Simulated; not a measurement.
# Hf2Cr3Si: what a guessed cell relaxes into, part 2 of 4

The task: take a trial cell of Hf2Cr3Si to zero force and stress.

DFT PBE, scalar-relativistic, plane waves, PAW. Earlier steps stand in the parts before.

**3. Coarse relaxation**

input.yaml

```yaml
crystal:
  lattice:
    - [3.97118158, 0.0, 0.0]
    - [-1.98559079, 3.43914413, 0.0]
    - [0.0, 0.0, 8.05981765]
  atoms:
    - { symbol: Hf, position: [0.33333333, 0.66666667, 0.80829352] }
    - { symbol: Hf, position: [0.33333333, 0.66666667, 0.19170648] }
    - { symbol: Cr, position: [0.0, 0.0, 0.0], spin: -3.0 }
    - { symbol: Cr, position: [0.66666667, 0.33333333, 0.5], spin: 3.0 }
    - { symbol: Cr, position: [0.33333333, 0.66666667, 0.5], spin: 3.0 }
    - { symbol: Si, position: [0.66666667, 0.33333333, 0.0] }
basis:
  ecutwfc: 420
kpoints:
  mp_grid: { grid: [6, 6, 2] }
hamiltonian:
  xc: pbe
scf:
  occupations: { method: gaussian, width: 0.1 }
  lower_state_search: "off"
output:
  forces: true
  stress: true
  eigenvalues: true
  populations: true
magnetization:
  spin_polarized: true
relax:
  adjacent_minimum: "off"
  f_tol: 0.04
  max_steps: 70
  cell: { stress_tol: 0.4 }
```

Launch:

```sh
$ dft run input.yaml --threads 4 --pin off --max-ram 8192MiB --backend cpu --events-out ev --progress --plain --runs-dir out
```

Standard output:

```text
Warning: RAYON_NUM_THREADS=4 ignored (pool sized by the plan → 4); use --threads N
Engine: dft, x86_64-unknown-linux-gnu
Pseudopotentials: kind: paw
Pseudopotential: Hf, paw, valence charge 26, recommended cutoff 420 eV (normal), Hf.paw
Pseudopotential: Cr, paw, valence charge 14, recommended cutoff 420 eV (normal), Cr.paw
Pseudopotential: Si, paw, valence charge 4, recommended cutoff 420 eV (normal), Si.paw
Functional definition: PBE
  parameter kappa = 0.804
  parameter beta = 0.06672455060314922
  exchange = pbe_x(kappa = kappa, mu = beta*pi^2/3)
  correlation = pbe_c(beta = beta)
Crystal: 6 atoms, lattice volume = 110.077 Å³
Basis set: ecut = 420 eV, 2163 PW (Γ), exchange–correlation on 54×54×108 points (8 copies of the dense FFT grid, shifted against one another)
Bands: 65, of which v1, the nominal top of the filled ones, is band 49 counted from 1 (48 counted from 0)
Symmetry: 12 space group operations
Space group: P-6m2 (ITA 187), of the structure as read, at distance tolerance 4.8e-5 Å
Magnetic group: BNS 187.209 (UNI 1439), of the structure as read, at distance tolerance 4.8e-5 Å
k-points: 14 of 72 (time reversal used)
Non-local potential: Hf, projectors of the file, l = 0: 3, l = 1: 2, l = 2: 2, l = 3: 3
Non-local potential: Cr, projectors of the file, l = 0: 3, l = 1: 2, l = 2: 3, l = 3: 1
Non-local potential: Si, projectors of the file, l = 0: 2, l = 1: 2, l = 2: 2
PAW form: soft (Blöchl's): semilocal exchange-correlation on the pseudo side does not see the compensation charge
PAW one-centre angular grid: Hf, 590 points (default); XC on 64 Gauss nodes
PAW one-centre angular grid: Cr, 590 points (default); XC on 64 Gauss nodes
PAW one-centre angular grid: Si, 110 points (default); XC on 64 Gauss nodes
Initial density: superposition of atomic densities (chi_scale 0.1, normalization cell)
Starting moments: Σ|m| = 9 μB on 3 of 6 sites
Initial wavefunctions: pseudopotential atomic-orbital guess
Functional: x = pbe(κ = 0.804, μ = 0.2195149727645171), c = pbe(β = 0.06672455060314922)
SCF iter   1: F=—  HF=-42211.966634 eV  |F-HF|=—  |Δ(HF+E_count)|=         —  Δρ=1.32e-1 (↑1.32e-1 ↓7.83e-2)  dr2=8.07e1  dr2_m=3.68e0  M=2.779 μB ∫|m|=5.691 μB  β_m=0.30  ethr=3.10e-3  ⟨swp⟩=5.1  Hψ=6154  notcnv=0  defer=4
preconditioner: auto → Kerker (q_TF=auto, 2.676 Å⁻¹)  [metal: Δε(μ)=0.003 eV  Ē_g=9.800 eV  σ=0.100 eV  W_gap=0.02  n_scr=36 (ndim 8)  ℏωp=27.0 eV  f_vac=0.000  D(μ)=6.27/eV (n_scr^D=56)]
spin=Collinear: Kerker preconditioning applied to the charge; magnetization (m = ρ↑ − ρ↓) channel mixes plain (no charge-response kernel on spin).
SCF iter   2: F=—  HF=-42207.727376 eV  |F-HF|=—  |Δ(HF+E_count)|=    4.24e0  Δρ=9.99e-2 (↑6.24e-2 ↓9.99e-2)  dr2=2.93e1  dr2_m=2.29e0  M=1.073 μB ∫|m|=6.029 μB  β_m=0.30  ethr=3.10e-3  ⟨swp⟩=3.1  Hψ=4044  notcnv=0  defer=238
SCF iter   3: F=—  HF=-42207.484188 eV  |F-HF|=—  |Δ(HF+E_count)|=   2.43e-1  Δρ=9.03e-2 (↑9.03e-2 ↓4.94e-2)  dr2=2.98e1  dr2_m=2.26e0  M=2.227 μB ∫|m|=5.887 μB  β_m=0.30  ethr=3.10e-3  ⟨swp⟩=3.0  Hψ=3630  notcnv=0  defer=221
SCF iter   4: F=—  HF=-42206.403987 eV  |F-HF|=—  |Δ(HF+E_count)|=    1.08e0  Δρ=4.99e-2 (↑4.99e-2 ↓4.11e-2)  dr2=3.12e0  dr2_m=1.86e0  M=2.088 μB ∫|m|=6.242 μB  β_m=0.30  ethr=3.10e-3  ⟨swp⟩=2.4  Hψ=2364  notcnv=0  defer=217
SCF iter   5: F=—  HF=-42206.371389 eV  |F-HF|=—  |Δ(HF+E_count)|=   3.26e-2  Δρ=7.30e-2 (↑2.40e-2 ↓7.30e-2)  dr2=1.23e1  dr2_m=1.97e0  M=0.959 μB ∫|m|=6.195 μB  β_m=0.30  ethr=3.10e-3  ⟨swp⟩=2.6  Hψ=2364  notcnv=0  defer=195
SCF iter   6: F=—  HF=-42206.276343 eV  |F-HF|=—  |Δ(HF+E_count)|=   9.50e-2  Δρ=5.92e-2 (↑3.61e-2 ↓5.92e-2)  dr2=4.75e0  dr2_m=1.98e0  M=0.972 μB ∫|m|=6.085 μB  β_m=0.30  ethr=3.10e-3  ⟨swp⟩=2.1  Hψ=2209  notcnv=0  defer=197
SCF iter   7: F=—  HF=-42206.188957 eV  |F-HF|=—  |Δ(HF+E_count)|=   8.74e-2  Δρ=4.33e-2 (↑4.33e-2 ↓4.30e-2)  dr2=3.79e-2  dr2_m=1.87e0  M=1.223 μB ∫|m|=6.129 μB  β_m=0.30  ethr=3.10e-3  ⟨swp⟩=2.3  Hψ=1934  notcnv=0  defer=197
SCF iter   8: F=—  HF=-42206.484914 eV  |F-HF|=—  |Δ(HF+E_count)|=   2.96e-1  Δρ=4.22e-2 (↑4.22e-2 ↓3.44e-2)  dr2=5.02e-1  dr2_m=1.44e0  M=1.188 μB ∫|m|=5.683 μB  β_m=0.30  ethr=3.87e-5  ⟨swp⟩=2.1  Hψ=3607  notcnv=0  defer=185
Mixer restart at iter 8: flushing history
spin-set hold released at iteration 8 (the charge has settled, or the pull on large starting moments outlasts its swing): the magnetisation degrees of freedom join the quasi-Newton model from the next iteration; the mixer history was flushed
SCF iter   9: F=—  HF=-42206.714926 eV  |F-HF|=—  |Δ(HF+E_count)|=   2.30e-1  Δρ=4.11e-2 (↑3.16e-2 ↓4.11e-2)  dr2=1.06e0  dr2_m=1.24e0  M=0.732 μB ∫|m|=5.203 μB  β_m=0.65  ethr=3.87e-5  ⟨swp⟩=2.4  Hψ=3307  notcnv=0  defer=185
SCF iter  10: F=—  HF=-42207.415405 eV  |F-HF|=—  |Δ(HF+E_count)|=   7.00e-1  Δρ=5.78e-2 (↑5.78e-2 ↓3.66e-2)  dr2=9.87e0  dr2_m=9.28e-1  M=0.531 μB ∫|m|=4.155 μB  β_m=0.21  ethr=3.87e-5  ⟨swp⟩=3.1  Hψ=3869  notcnv=0  defer=193  recentre
SCF iter  11: F=—  HF=-42207.060711 eV  |F-HF|=—  |Δ(HF+E_count)|=   3.55e-1  Δρ=4.16e-2 (↑4.16e-2 ↓2.60e-2)  dr2=1.75e0  dr2_m=8.97e-1  M=0.461 μB ∫|m|=4.412 μB  β_m=0.16  ethr=3.87e-5  ⟨swp⟩=3.1  Hψ=3851  notcnv=0  defer=211
SCF iter  12: F=—  HF=-42207.404975 eV  |F-HF|=—  |Δ(HF+E_count)|=   3.44e-1  Δρ=2.34e-2 (↑1.97e-2 ↓2.34e-2)  dr2=2.14e-1  dr2_m=4.27e-1  M=-0.172 μB ∫|m|=3.513 μB  β_m=0.34  ethr=3.87e-5  ⟨swp⟩=2.5  Hψ=3491  notcnv=0  defer=218
SCF iter  13: F=—  HF=-42207.576043 eV  |F-HF|=—  |Δ(HF+E_count)|=   1.71e-1  Δρ=2.63e-2 (↑2.45e-2 ↓2.63e-2)  dr2=1.82e0  dr2_m=4.41e-1  M=-0.901 μB ∫|m|=3.459 μB  β_m=0.36  ethr=3.87e-5  ⟨swp⟩=3.1  Hψ=4043  notcnv=0  defer=222  recentre
SCF iter  14: F=—  HF=-42207.615890 eV  |F-HF|=—  |Δ(HF+E_count)|=   3.98e-2  Δρ=1.24e-2 (↑1.24e-2 ↓1.11e-2)  dr2=1.23e-1  dr2_m=1.27e-1  M=-0.477 μB ∫|m|=3.618 μB  β_m=0.68  ethr=3.87e-5  ⟨swp⟩=2.8  Hψ=3610  notcnv=0  defer=220
SCF iter  15: F=—  HF=-42207.707284 eV  |F-HF|=—  |Δ(HF+E_count)|=   9.14e-2  Δρ=1.12e-2 (↑1.12e-2 ↓1.12e-2)  dr2=1.30e-1  dr2_m=1.13e-1  M=-0.547 μB ∫|m|=4.145 μB  β_m=0.84  ethr=3.87e-5  ⟨swp⟩=2.0  Hψ=3273  notcnv=0  defer=222
SCF iter  16: F=—  HF=-42207.827407 eV  |F-HF|=—  |Δ(HF+E_count)|=   1.20e-1  Δρ=1.21e-2 (↑1.21e-2 ↓6.33e-3)  dr2=1.08e-1  dr2_m=7.25e-2  M=-0.496 μB ∫|m|=5.383 μB  β_m=0.57  ethr=3.87e-5  ⟨swp⟩=2.8  Hψ=3377  notcnv=0  defer=222
SCF iter  17: F=—  HF=-42207.858044 eV  |F-HF|=—  |Δ(HF+E_count)|=   3.06e-2  Δρ=5.85e-3 (↑5.01e-3 ↓5.85e-3)  dr2=1.50e-1  dr2_m=9.96e-3  M=-0.496 μB ∫|m|=6.285 μB  β_m=0.73  ethr=3.87e-5  ⟨swp⟩=2.4  Hψ=3491  notcnv=0  defer=225
SCF iter  18: F=—  HF=-42207.853399 eV  |F-HF|=—  |Δ(HF+E_count)|=   4.65e-3  Δρ=4.93e-3 (↑4.07e-3 ↓4.93e-3)  dr2=1.17e-1  dr2_m=7.94e-3  M=-0.517 μB ∫|m|=6.223 μB  β_m=0.60  ethr=3.87e-5  ⟨swp⟩=2.1  Hψ=2709  notcnv=0  defer=225
SCF iter  19: F=—  HF=-42207.849149 eV  |F-HF|=—  |Δ(HF+E_count)|=   4.25e-3  Δρ=4.87e-3 (↑3.07e-3 ↓4.87e-3)  dr2=5.18e-2  dr2_m=8.17e-3  M=-0.507 μB ∫|m|=6.248 μB  β_m=0.66  ethr=3.87e-5  ⟨swp⟩=2.0  Hψ=2405  notcnv=0  defer=225
SCF iter  20: F=—  HF=-42207.855246 eV  |F-HF|=—  |Δ(HF+E_count)|=   6.10e-3  Δρ=4.04e-3 (↑2.86e-3 ↓4.04e-3)  dr2=5.64e-2  dr2_m=1.66e-3  M=-0.474 μB ∫|m|=5.973 μB  β_m=0.49  ethr=3.87e-5  ⟨swp⟩=2.0  Hψ=2390  notcnv=0  defer=225
SCF iter  21: F=—  HF=-42207.851157 eV  |F-HF|=—  |Δ(HF+E_count)|=   4.09e-3  Δρ=2.71e-3 (↑1.04e-3 ↓2.71e-3)  dr2=8.20e-3  dr2_m=2.75e-3  M=-0.475 μB ∫|m|=5.910 μB  β_m=0.29  ethr=3.87e-5  ⟨swp⟩=1.5  Hψ=1742  notcnv=0  defer=225
SCF iter  22: F=—  HF=-42207.852584 eV  |F-HF|=—  |Δ(HF+E_count)|=   1.43e-3  Δρ=1.23e-3 (↑4.47e-4 ↓1.23e-3)  dr2=1.99e-3  dr2_m=5.94e-4  M=-0.478 μB ∫|m|=6.024 μB  β_m=0.54  ethr=8.36e-6  ⟨swp⟩=2.0  Hψ=1910  notcnv=0  defer=225
SCF iter  23: F=—  HF=-42207.852559 eV  |F-HF|=—  |Δ(HF+E_count)|=   2.49e-5  Δρ=9.03e-4 (↑7.10e-4 ↓9.03e-4)  dr2=5.87e-4  dr2_m=6.05e-4  M=-0.475 μB ∫|m|=6.116 μB  β_m=0.77  ethr=2.03e-6  ⟨swp⟩=2.0  Hψ=2277  notcnv=0  defer=225
SCF iter  24: F=—  HF=-42207.853040 eV  |F-HF|=—  |Δ(HF+E_count)|=   4.81e-4  Δρ=7.50e-4 (↑7.50e-4 ↓1.89e-4)  dr2=8.10e-4  dr2_m=1.51e-4  M=-0.455 μB ∫|m|=6.026 μB  β_m=0.85  ethr=5.99e-7  ⟨swp⟩=2.0  Hψ=2377  notcnv=0  defer=225
SCF iter  25: F=—  HF=-42207.853257 eV  |F-HF|=—  |Δ(HF+E_count)|=   2.17e-4  Δρ=9.15e-4 (↑7.52e-4 ↓9.15e-4)  dr2=3.95e-3  dr2_m=7.65e-5  M=-0.442 μB ∫|m|=6.020 μB  β_m=0.64  ethr=5.99e-7  ⟨swp⟩=2.0  Hψ=2839  notcnv=0  defer=225  recentre
SCF iter  26: F=—  HF=-42207.853137 eV  |F-HF|=—  |Δ(HF+E_count)|=   1.19e-4  Δρ=3.50e-4 (↑3.04e-4 ↓3.50e-4)  dr2=6.85e-4  dr2_m=2.75e-5  M=-0.419 μB ∫|m|=6.000 μB  β_m=0.62  ethr=5.99e-7  ⟨swp⟩=2.0  Hψ=2344  notcnv=0  defer=225
SCF iter  27: F=—  HF=-42207.853135 eV  |F-HF|=—  |Δ(HF+E_count)|=   2.18e-6  Δρ=1.72e-4 (↑1.72e-4 ↓1.52e-4)  dr2=1.56e-4  dr2_m=1.20e-5  M=-0.406 μB ∫|m|=5.987 μB  β_m=0.81  ethr=5.99e-7  ⟨swp⟩=1.7  Hψ=1662  notcnv=0  defer=225
SCF iter  28: F=—  HF=-42207.853156 eV  |F-HF|=—  |Δ(HF+E_count)|=   2.08e-5  Δρ=8.86e-5 (↑8.46e-5 ↓8.86e-5)  dr2=3.39e-5  dr2_m=2.07e-6  M=-0.390 μB ∫|m|=5.966 μB  β_m=0.65  ethr=1.59e-7  ⟨swp⟩=2.0  Hψ=2405  notcnv=0  defer=225
SCF iter  29: F=—  HF=-42207.853090 eV  |F-HF|=—  |Δ(HF+E_count)|=   6.59e-5  Δρ=8.77e-5 (↑8.77e-5 ↓4.93e-5)  dr2=4.39e-5  dr2_m=1.96e-6  M=-0.385 μB ∫|m|=5.963 μB  β_m=0.62  ethr=3.46e-8  ⟨swp⟩=2.0  Hψ=3003  notcnv=0  defer=226
SCF iter  30: F=—  HF=-42207.853092 eV  |F-HF|=—  |Δ(HF+E_count)|=   2.58e-6  Δρ=2.42e-5 (↑2.42e-5 ↓1.76e-5)  dr2=2.16e-6  dr2_m=1.25e-7  M=-0.377 μB ∫|m|=5.955 μB  β_m=0.74  ethr=3.46e-8  ⟨swp⟩=2.0  Hψ=2001  notcnv=0  defer=226
SCF iter  31: F=—  HF=-42207.853093 eV  |F-HF|=—  |Δ(HF+E_count)|=   5.44e-7  Δρ=3.42e-5 (↑3.16e-5 ↓3.42e-5)  dr2=6.79e-6  dr2_m=3.04e-8  M=-0.375 μB ∫|m|=5.953 μB  β_m=0.74  ethr=2.20e-9  ⟨swp⟩=2.2  Hψ=2677  notcnv=0  defer=226
SCF iter  32: F=—  HF=-42207.853093 eV  |F-HF|=—  |Δ(HF+E_count)|=   3.35e-7  Δρ=1.57e-5 (↑1.30e-5 ↓1.57e-5)  dr2=1.25e-6  dr2_m=1.24e-8  M=-0.374 μB ∫|m|=5.953 μB  β_m=0.77  ethr=2.20e-9  ⟨swp⟩=2.4  Hψ=2343  notcnv=0  defer=226
SCF iter  33: F=—  HF=-42207.853093 eV  |F-HF|=—  |Δ(HF+E_count)|=   3.50e-8  Δρ=7.58e-6 (↑7.58e-6 ↓4.75e-6)  dr2=2.01e-7  dr2_m=5.94e-9  M=-0.374 μB ∫|m|=5.952 μB  β_m=0.70  ethr=1.28e-9  ⟨swp⟩=2.0  Hψ=1833  notcnv=0  defer=226
SCF iter  34: F=—  HF=-42207.853093 eV  |F-HF|=—  |Δ(HF+E_count)|=   4.93e-9  Δρ=6.52e-6 (↑5.94e-6 ↓6.52e-6)  dr2=2.47e-7  dr2_m=1.75e-9  M=-0.374 μB ∫|m|=5.953 μB  β_m=0.58  ethr=2.05e-10  ⟨swp⟩=2.0  Hψ=1928  notcnv=0  defer=226
SCF iter  35: F=-42207.853093 eV  HF=-42207.853093 eV  |F-HF|=1.51e-8  |Δ(HF+E_count)|=   8.18e-9  Δρ=2.01e-6 (↑1.34e-6 ↓2.01e-6)  dr2=1.85e-8  dr2_m=4.40e-10  M=-0.374 μB ∫|m|=5.953 μB  ethr=1.02e-10  ⟨swp⟩=8.6  Hψ=6727  notcnv=0
SCF 1 converged in 35 iterations: F = -42207.853093 eV  dr2 = 1.85e-8
relax step   1: F+E_penalty+E_count = -42207.85309261 eV  Δ(F+E_penalty+E_count) = +0.000e0 eV  max|allowed force component| = 1.223e-2 eV/Å  Δτ_max = 0.0000 Å  P = +5.343 GPa  Ω = 110.077 Å³  (35 SCF iters, dr2 threshold 1.00e-7 eV, accepted)
[... 30 lines left out ...]
relax step   2: F+E_penalty+E_count = -42208.00057354 eV  Δ(F+E_penalty+E_count) = -1.475e-1 eV  max|allowed force component| = 2.925e-1 eV/Å  Δτ_max = 0.0393 Å  P = -1.123 GPa  Ω = 116.582 Å³  energy of the carried Pulay correction = -2.095e-3 eV  (19 SCF iters, dr2 threshold 6.00e-7 eV, accepted)
[... 21 lines left out ...]
relax step   3: F+E_penalty+E_count = -42208.01606633 eV  Δ(F+E_penalty+E_count) = -1.549e-2 eV  max|allowed force component| = 1.303e-1 eV/Å  Δτ_max = 0.0158 Å  P = -0.565 GPa  Ω = 116.186 Å³  energy of the carried Pulay correction = -1.995e-3 eV  (15 SCF iters, dr2 threshold 6.00e-7 eV, accepted)
[... 21 lines left out ...]
relax step   4: F+E_penalty+E_count = -42208.02452548 eV  Δ(F+E_penalty+E_count) = -8.459e-3 eV  max|allowed force component| = 2.463e-2 eV/Å  Δτ_max = 0.0096 Å  P = -0.119 GPa  Ω = 115.819 Å³  energy of the carried Pulay correction = -1.929e-3 eV  (14 SCF iters, dr2 threshold 6.00e-7 eV, accepted)
[... 18 lines left out ...]
relax step   5: F+E_penalty+E_count = -42208.02796517 eV  Δ(F+E_penalty+E_count) = -3.440e-3 eV  max|allowed force component| = 2.563e-2 eV/Å  Δτ_max = 0.0000 Å  P = -0.067 GPa  Ω = 115.819 Å³  stress off target by 1.31e-1 GPa  SCF on the basis re-selected at this cell (its energy is not comparable with the rows above)  (11 SCF iters)
basis re-selected at this cell: Δ(F+E_penalty+E_count) = -3.440e-3 eV, ΔP = +0.052 GPa vs the last step (what re-selecting the basis moved, of the pressure what is left beyond the Pulay correction that the steps carried, after the strain that the cell walked since its last selection, with what the two solves' SCF thresholds leave and, on support functions, any second-order correction that the steps lacked; it is no measure of the basis error at this ecutwfc). The dense FFT grid was sized anew with the basis: this SCF ran on 27×27×60 points, the steps before it on 27×27×54, so part of this shift can come from that change (see relax.cell in the input reference). This SCF's stress stands 1.31e-1 GPa from its target on what of the cell is left free (relax.cell.stress_tol is 4.00e-1 GPa) and its largest allowed force component is 2.56e-2 eV/Å (relax.f_tol is 4.00e-2 eV/Å): within both
SCF converged after 11 iterations
Magnetization: -0.8125 μB (48.5937 up, 49.4063 down)
Absolute magnetization: 6.6041 μB (∫|ρ↑−ρ↓|, with the PAW one-centre terms)
Spin contamination: 2.2553 ħ² per cell (⟨S²⟩ above its minimum at these occupations)
Per-site moments (μB) at R_I (Å): [(0.0016993368721600615, 1.0813903310574988), (0.001699336872160422, 1.0813903310574988), (-1.0399082353950384, 0.9418082940070927), (2.2644536697052344, 0.9418082940070929), (-1.958527558933997, 0.9418082940070929), (0.0011719357758854904, 0.9418082940070927)]
Free energy (F): -42208.027965 eV
Harris-Foulkes:  -42208.027965 eV  (|F-HF|=1.55e-9)
Internal energy: -42207.997005 eV  (E = F + TS)
E sigma→0 (E₀):  -42208.012485 eV
Entropy (-TS):   -0.030960 eV (-5.160 meV/atom)
Fermi energy:    13.948036 eV
--- Per-component energies (eV) ---
  E_band       = -844.504436
  E_kinetic    = 1918.430842
  E_local      = -17363.750386  (includes V_loc(G=0)·N_el)
  E_nonlocal   = -2212.334346
  E_hartree    = 7906.114277
  E_xc         = -1070.152539
  E_vxc        = -1107.985074  (∫ρ·V_xc dr)
  E_paw        = -17963.069361  (= ΣΔE_a)
  E_vpaw       = 2108.903395  (= ΣTr[D̂ρ^β])
  E_aug_tail   = 0.001134  (compensation charges beyond the density's cutoff)
  E_ewald      = -13423.236625
  E_smearing   = -0.030960  (= −TS)
  E_closure    = -0.000000  (closes the sum)
  Σ components = -42208.027965   (vs F -42208.027965, Δ=0.00e0)
--- Forces (eV/Å), atoms counted from 1 ---
  atom   1  Hf    -0.00000000     0.00000000    -0.02562816
  atom   2  Hf    -0.00000000     0.00000000     0.02562816
  atom   3  Cr     0.00000000    -0.00000000    -0.00000000
  atom   4  Cr     0.00000000    -0.00000000    -0.00000000
  atom   5  Cr     0.00000000     0.00000000     0.00000000
  atom   6  Si     0.00000000    -0.00000000    -0.00000000
  max |Σ_I F_I| component: 1.85e-16 eV/Å
--- Stress (GPa, compression-positive) ---
       -0.131098       0.000000       0.000000
        0.000000      -0.131098       0.000000
        0.000000       0.000000       0.061570
  P = ⅓ Tr σ = -0.0669 GPa (-0.669 kbar)
--- Band table (eV; the first three rows and the last of 28) ---
  k-point 0 ↑: bands = ["-58.2517", "-56.3731", "-55.6532", "-48.1631", "-48.1580", "-29.7306", "-29.6348", "-29.6348", "-27.8068", "-27.8068", "-27.7799", "-27.1642", "-27.0187", "-27.0187", "-16.8836", "-16.8027", "-16.8027", "-16.7891", "-16.7891", "-16.7091", "1.8273", "1.8341", "1.8526", "1.8529", "1.8642", "1.8642", "1.8701", "1.8701", "1.8744", "1.8800", "1.8800", "1.8904", "1.8904", "1.8914", "4.3762", "9.1230", "9.3691", "10.7867", "10.7867", "11.7938", "12.3999", "12.5198", "12.5198", "12.9199", "12.9199", "13.1828", "13.1828", "14.0195", "14.1233", "14.1233", "14.7826", "14.9780", "14.9780", "15.0838", "15.0838", "16.6473", "16.6473", "16.7982", "16.9410", "16.9410", "17.7539", "18.1673", "18.1673", "18.7018", "20.5526"]
[... 3 lines left out ...]
--- Relaxed structure (4 steps of the walk, 4 accepted, 1 SCFs on fresh bases) ---
  F+E_penalty+E_count = -42208.02796517 eV   max|allowed force component| = 2.563e-2 eV/Å   (the final SCF, on the basis selected at the relaxed cell)
  cell:  # Å, volume = 115.8194 Å³
    - [3.9545692514183077, -6.38344483240907e-34, 0.0]
    - [-1.9772846257091539, 3.424757432753065, 0.0]
    - [0.0, 0.0, 8.551697068317578]
  atoms:
    - { symbol: Hf, position: [0.3333333333333333, 0.6666666666666666, 0.806553459128891] }
    - { symbol: Hf, position: [0.3333333333333333, 0.6666666666666666, 0.1934465408711092] }
    - { symbol: Cr, position: [-4.9343245596338944e-17, -1.0279842897194097e-18, -3.587185118629426e-20] }
    - { symbol: Cr, position: [0.6666666666666667, 0.33333333333333337, 0.5000000000000001] }
    - { symbol: Cr, position: [0.3333333333333333, 0.6666666666666666, 0.5000000000000001] }
    - { symbol: Si, position: [0.6666666666666667, 0.33333333333333337, -3.587185118629426e-20] }
--- Löwdin populations: 6 sites ---
  site symbol       q [e]    m [muB]
     0     Hf     25.6727     0.0346
     1     Hf     25.6727     0.0346
     2     Cr     14.0038    -1.2685
     3     Cr     13.8417     2.8589
     4     Cr     14.0879    -2.4809
     5     Si      4.2984     0.0182
  spilling = 0.004314 (of n_electrons = 98.000000)
```

It took 80 s on 4 threads of Intel Xeon at 2.50GHz (Skylake/Cascade Lake), shared host; peak memory 0.65 GiB.

Step by step:

```csv
step,energy from step 1 (eV/cell),largest force component (eV/Å),pressure (GPa),volume (Å³)
1,0.0000,0.0122,5.34,110.08
2,-0.1475,0.2925,-1.12,116.58
3,-0.1630,0.1303,-0.56,116.19
4,-0.1714,0.0246,-0.12,115.82
5,-0.1749,0.0256,-0.07,115.82
```

Step 1 is the start. Step 5 repeats the geometry before it on a plane-wave basis chosen anew for that cell, so its energy need not be comparable with the rows above.

|  | before | after | change |
| --- | --- | --- | --- |
| a (Å) | 3.971 | 3.955 | -0.4 % |
| b (Å) | 3.971 | 3.955 | -0.4 % |
| c (Å) | 8.060 | 8.552 | +6.1 % |
| volume (Å³/atom) | 18.35 | 19.30 | +5.2 % |
| shortest distance (Å) | 2.293 | 2.283 | -0.4 % |
| space group (0.01 Å) | P-6m2 | P-6m2 | same |

The run keeps the 12 symmetry operations of the start, so it could not have lowered the symmetry.

By site:

| atom | moment in the atom's sphere (μB) | Löwdin electrons |
| --- | --- | --- |
| Hf1 | 0.00 | 25.67 |
| Hf2 | 0.00 | 25.67 |
| Cr3 | -1.04 | 14.00 |
| Cr4 | 2.26 | 13.84 |
| Cr5 | -1.96 | 14.09 |
| Si6 | 0.00 | 4.30 |

The Löwdin counts miss 0.42 of the 98 electrons, which the atomic orbitals do not span, so they are no charges.

(Continued in part 3 of 4.)
